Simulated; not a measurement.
**A two-dimensional sheet of Zr₂NO₂ of the M2XT2-fcc type: a line through an energy map**

Aim: follow the energy of a two-dimensional sheet of Zr₂NO₂ of the M2XT2-fcc type (5 atoms in the cell) along one coordinate, lattice constant a of the sheet (both vectors scaled alike), with the other held at thickness: height of O4 above O5, all heights scaled alike = 4.660 Å.

Method: DFT PBE+D3(BJ), scalar-relativistic, plane waves, PAW.

18 further runs of the same task are left out: 18 set aside as unsound or not needed.

## (1) The structure to begin with

Symmetry: P-3m1, No. 164, trigonal system. Conventional cell: a = 3.114 Å, b = 3.114 Å, c = 34.000 Å, α = 90.00°, β = 90.00°, γ = 120.00°. Zr (site symmetry 3m) has 3 O at 2.05 Å and 3 N at 2.25 Å as nearest neighbours. N (site symmetry -3m) is surrounded by 6 Zr at 2.25 Å. Around O (site symmetry 3m) lie 3 Zr at 2.05 Å.

Coordinates:

```
Zr N O
1.0
     3.11400    0.00000    0.00000
    -1.55700    2.69680    0.00000
     0.00000    0.00000   34.00000
Zr N O
2 1 2
Direct
  0.33333 0.66667 0.53974
  0.66667 0.33333 0.46026
  0.00000 0.00000 0.50000
  0.66667 0.33333 0.56853
  0.33333 0.66667 0.43147
```

This is the geometry of the first run shown, built on a cell relaxed beforehand with the same method.

## (2) The scan

Atoms count from 1 in the order of the input.

The lattice constant and the thickness of a sheet are varied, nothing relaxed.

First coordinate, lattice constant a of the sheet (both vectors scaled alike): 7 values from 3.114 to 3.373 Å. Second coordinate, thickness: height of O4 above O5, all heights scaled alike: 7 values from 4.417 to 4.902 Å.

Nothing else is relaxed. Points are written as (first, second).

## (3) The run at (3.114 Å, 4.660 Å)

Along c the cell is not periodic, so the sheet has no images above or below.

input.yaml

```yaml
crystal:
  lattice:
    - [3.114, 0.0, 0.0]
    - [-1.557, 2.6968031074, 0.0]
    - [0.0, 0.0, 34.0]
  atoms:
    - { symbol: Zr, position: [0.3333333333, 0.6666666667, 0.5397417999] }
    - { symbol: Zr, position: [0.6666666667, 0.3333333333, 0.4602582001] }
    - { symbol: "N", position: [0.0, 0.0, 0.5] }
    - { symbol: O, position: [0.6666666667, 0.3333333333, 0.5685294118] }
    - { symbol: O, position: [0.3333333333, 0.6666666667, 0.4314705882] }
  periodic: [true, true, false]
basis:
  ecutwfc: 420
kpoints:
  mp_grid: { grid: [12, 12, 1] }
hamiltonian:
  xc: pbe
  dispersion: d3bj
scf:
  occupations: { method: gaussian, width: 0.1 }
output:
  forces: true
  stress: true
  eigenvalues: true
```

Launch:

```
$ dft run input.yaml --threads 1 --pin off --max-ram 3072MiB --backend cpu --events-out ev --progress --plain --runs-dir out
```

The log of the run, cut to the lines that bear on the results:

```text
Warning: RAYON_NUM_THREADS=1 ignored (pool sized by the plan → 1); use --threads N
[...]
Pseudopotentials: kind: paw
Pseudopotential: Zr, paw, valence charge 12, recommended cutoff 420 eV (normal), Zr.paw
Pseudopotential: N, paw, valence charge 5, recommended cutoff 420 eV (normal), N.paw
Pseudopotential: O, paw, valence charge 6, recommended cutoff 420 eV (normal), O.paw
Functional definition: PBE
[...]
Crystal: 5 atoms, lattice volume = 285.527 Å³
Basis set: ecut = 420 eV, 5549 PW (Γ), exchange–correlation on 48×48×480 points (8 copies of the dense FFT grid, shifted against one another)
Bands: 26, of which v1, the nominal top of the filled ones, is band 21 counted from 1 (20 counted from 0)
Symmetry: 12 space group operations
Space group: P-3m1 (ITA 164), of the structure as read, at distance tolerance 6.6e-5 Å
k-points: 19 of 144
[...]
SCF iter   1: F=—  HF=-9894.925642 eV  |F-HF|=—  |Δ(HF+E_count)|=         —  Δρ=2.29e-3  dr2=2.35e-2  ethr=1.77e-3  ⟨swp⟩=12.2  Hψ=3699  notcnv=0
[...]
SCF iter   7: F=-9894.924230 eV  HF=-9894.924229 eV  |F-HF|=1.85e-7  |Δ(HF+E_count)|=   5.35e-7  Δρ=2.24e-6  dr2=1.69e-8  ethr=2.44e-10  ⟨swp⟩=18.6  Hψ=3554  notcnv=0
[...]
SCF converged after 7 iterations
Free energy (F): -9894.924230 eV
[...]
E sigma→0 (E₀):  -9894.917061 eV
Entropy (-TS):   -0.014337 eV (-2.867 meV/atom)
Fermi energy:    -4.643794 eV
[...]
--- Forces (eV/Å), atoms counted from 1 ---
  atom   1  Zr     0.00000000    -0.00000000    -0.62588470
  atom   2  Zr     0.00000000     0.00000000     0.62588470
  atom   3  N      0.00000000    -0.00000000     0.00000000
  atom   4  O      0.00000000    -0.00000000     1.26909641
  atom   5  O      0.00000000     0.00000000    -1.26909641
[...]
--- 2D stress c σ (N/m, compression-positive) ---
       20.367413      -0.000000       0.000000
        0.000000      20.367413       0.000000
        0.000000       0.000000       0.000000
  P = ½ c Tr σ = 20.3674 N/m
--- Band table (eV; the first three rows and the last of 19) ---
  k-point 0: bands = ["-54.4559", "-54.3823", "-33.1749", "-32.5527", "-32.0783", "-32.0783", "-32.0408", "-32.0408", "-24.2094", "-23.9345", "-19.8961", "-12.0246", "-11.2871", "-11.2871", "-10.6073", "-10.5582", "-10.5582", "-8.5428", "-7.8249", "-7.8249", "-3.9825", "-3.9825", [...]
[...]
```

Wall time 8.9 s (1 thread of Arm Neoverse V1, shared host); peak memory 0.52 GiB.

Read from this run: work function 4.64 eV.

## (4) The run at (3.157 Å, 4.660 Å)

input.yaml: that of step 3 with these lines changed.

```diff
@@ -2,4 +2,4 @@
   lattice:
-    - [3.114, 0.0, 0.0]
-    - [-1.557, 2.6968031074, 0.0]
+    - [3.157, 0.0, 0.0]
+    - [-1.5785, 2.7340421997, 0.0]
     - [0.0, 0.0, 34.0]
```

Launch:

```
$ dft run input.yaml --threads 1 --pin off --max-ram 3072MiB --backend cpu --events-out ev --progress --plain --runs-dir out
```

The log of the run, cut to the lines that bear on the results:

```text
[...]
SCF converged after 6 iterations
Free energy (F): -9895.164298 eV
[...]
E sigma→0 (E₀):  -9895.157119 eV
Entropy (-TS):   -0.014358 eV (-2.872 meV/atom)
Fermi energy:    -4.672815 eV
[...]
--- Forces (eV/Å), atoms counted from 1 ---
  atom   1  Zr     0.00000000    -0.00000000    -0.39030685
  atom   2  Zr     0.00000000     0.00000000     0.39030685
  atom   3  N      0.00000000     0.00000000     0.00000000
  atom   4  O      0.00000000    -0.00000000     0.79723025
  atom   5  O     -0.00000000     0.00000000    -0.79723025
[...]
--- 2D stress c σ (N/m, compression-positive) ---
       12.754518      -0.000000       0.000000
       -0.000000      12.754518       0.000000
        0.000000       0.000000       0.000000
  P = ½ c Tr σ = 12.7545 N/m
--- Band table (eV; the first three rows and the last of 19) ---
  k-point 0: bands = ["-54.5564", "-54.4879", "-33.1911", "-32.6123", "-32.2191", "-32.2191", "-32.1810", "-32.1810", "-24.1412", "-23.8993", "-19.8986", "-11.9004", "-11.2012", "-11.2012", "-10.4634", "-10.4634", "-10.4407", "-8.4536", "-7.8282", "-7.8282", "-4.0855", "-4.0855", [...]
[...]
```

It took 9.4 s on 1 thread of Arm Neoverse V1, shared host; peak memory 0.53 GiB.

Read from this run: work function 4.67 eV.

## (5) The run at (3.200 Å, 4.660 Å)

input.yaml: that of step 4 with these lines changed.

```diff
@@ -2,4 +2,4 @@
   lattice:
-    - [3.157, 0.0, 0.0]
-    - [-1.5785, 2.7340421997, 0.0]
+    - [3.2, 0.0, 0.0]
+    - [-1.6, 2.7712812921, 0.0]
     - [0.0, 0.0, 34.0]
```

Launch:

```
$ dft run input.yaml --threads 1 --pin off --max-ram 3072MiB --backend cpu --events-out ev --progress --plain --runs-dir out
```

The log of the run, cut to the lines that bear on the results:

```text
[...]
SCF converged after 7 iterations
Free energy (F): -9895.301858 eV
[...]
E sigma→0 (E₀):  -9895.294687 eV
Entropy (-TS):   -0.014342 eV (-2.868 meV/atom)
Fermi energy:    -4.702368 eV
[...]
--- Forces (eV/Å), atoms counted from 1 ---
  atom   1  Zr     0.00000000     0.00000000    -0.18422898
  atom   2  Zr     0.00000000    -0.00000000     0.18422898
  atom   3  N      0.00000000     0.00000000     0.00000000
  atom   4  O      0.00000000     0.00000000     0.37732545
  atom   5  O      0.00000000    -0.00000000    -0.37732545
[...]
--- 2D stress c σ (N/m, compression-positive) ---
        6.020479       0.000000       0.000000
        0.000000       6.020479       0.000000
        0.000000       0.000000       0.000000
  P = ½ c Tr σ = 6.0205 N/m
--- Band table (eV; the first three rows and the last of 19) ---
  k-point 0: bands = ["-54.6588", "-54.5950", "-33.2174", "-32.6796", "-32.3542", "-32.3542", "-32.3156", "-32.3156", "-24.0658", "-23.8524", "-19.8874", "-11.7728", "-11.1133", "-11.1133", "-10.3677", "-10.3677", "-10.2780", "-8.3640", "-7.8255", "-7.8255", "-4.1841", "-4.1841", [...]
[...]
```

Run time: 9.1 s. Hardware: 1 thread of Arm Neoverse V1, shared host; peak memory 0.52 GiB.

From the log: work function 4.70 eV.

## (6) The run at (3.244 Å, 4.660 Å)

input.yaml: that of step 5 with these lines changed.

```diff
@@ -2,4 +2,4 @@
   lattice:
-    - [3.2, 0.0, 0.0]
-    - [-1.6, 2.7712812921, 0.0]
+    - [3.244, 0.0, 0.0]
+    - [-1.622, 2.8093864099, 0.0]
     - [0.0, 0.0, 34.0]
```

Launch:

```
$ dft run input.yaml --threads 1 --pin off --max-ram 3072MiB --backend cpu --events-out ev --progress --plain --runs-dir out
```

The log of the run, cut to the lines that bear on the results:

```text
[...]
SCF converged after 7 iterations
Free energy (F): -9895.346502 eV
[...]
E sigma→0 (E₀):  -9895.339364 eV
Entropy (-TS):   -0.014276 eV (-2.855 meV/atom)
Fermi energy:    -4.733438 eV
[...]
--- Forces (eV/Å), atoms counted from 1 ---
  atom   1  Zr    -0.00000000     0.00000000    -0.00112749
  atom   2  Zr     0.00000000    -0.00000000     0.00112749
  atom   3  N     -0.00000000     0.00000000     0.00000000
  atom   4  O      0.00000000     0.00000000    -0.00367762
  atom   5  O     -0.00000000    -0.00000000     0.00367762
[...]
--- 2D stress c σ (N/m, compression-positive) ---
       -0.048442       0.000000       0.000000
        0.000000      -0.048442       0.000000
        0.000000       0.000000       0.000000
  P = ½ c Tr σ = -0.0484 N/m
--- Band table (eV; the first three rows and the last of 19) ---
  k-point 0: bands = ["-54.7646", "-54.7054", "-33.2534", "-32.7549", "-32.4868", "-32.4868", "-32.4479", "-32.4479", "-23.9823", "-23.7938", "-19.8632", "-11.6396", "-11.0209", "-11.0209", "-10.2686", "-10.2686", "-10.1159", "-8.2720", "-7.8165", "-7.8165", "-4.2808", "-4.2808", [...]
[...]
```

Run time: 9.5 s. Hardware: 1 thread of Arm Neoverse V1, shared host; peak memory 0.53 GiB.

From the log: work function 4.73 eV.

## (7) The same system, input altered

input.yaml: that of step 6 with these lines changed.

```diff
@@ -15,3 +15,3 @@
 kpoints:
-  mp_grid: { grid: [12, 12, 1] }
+  mp-grid: { grid: [12, 12, 1] }
 hamiltonian:
@@ -21,5 +21,6 @@
   occupations: { method: gaussian, width: 0.1 }
+  max_iter: 80
 output:
   forces: true
+  eigenvalues: true
   stress: true
-  eigenvalues: true
```

Launch:

```
$ dft run input.yaml --threads 1 --pin off --max-ram 3072MiB --backend cpu --events-out ev --progress --plain --runs-dir out
```

The log of the run:

```text
Error: YAML parse error: error: line 16 column 3: unknown field `mp-grid`, expected one of mp_grid, list, band_path, initial_grid, further_shifts
  --> <input>:16:3
   |
14 |   ecutwfc: 420
15 | kpoints:
16 |   mp-grid: { grid: [12, 12, 1] }
   |   ^ unknown field `mp-grid`, expected one of mp_grid, list, band_path, initial_grid, further_shifts
17 | hamiltonian:
18 |   xc: pbe
   |
```

It took 0.02 s on 1 thread of Arm Neoverse V1, shared host; peak memory 0.021 GiB.

## (8) Why it ended so

The program refused the input before any cycle. Its message: «line 16 column 3: unknown field `mp-grid`, expected one of mp_grid, list, band_path, initial_grid, further_shifts»

Look at the input: kpoints.mp-grid.grid is [12, 12, 1]. A key is misspelt, and the program accepts no key that it doesn't know.

Fix: correct the name of the key.

[end of part 1 of 2]
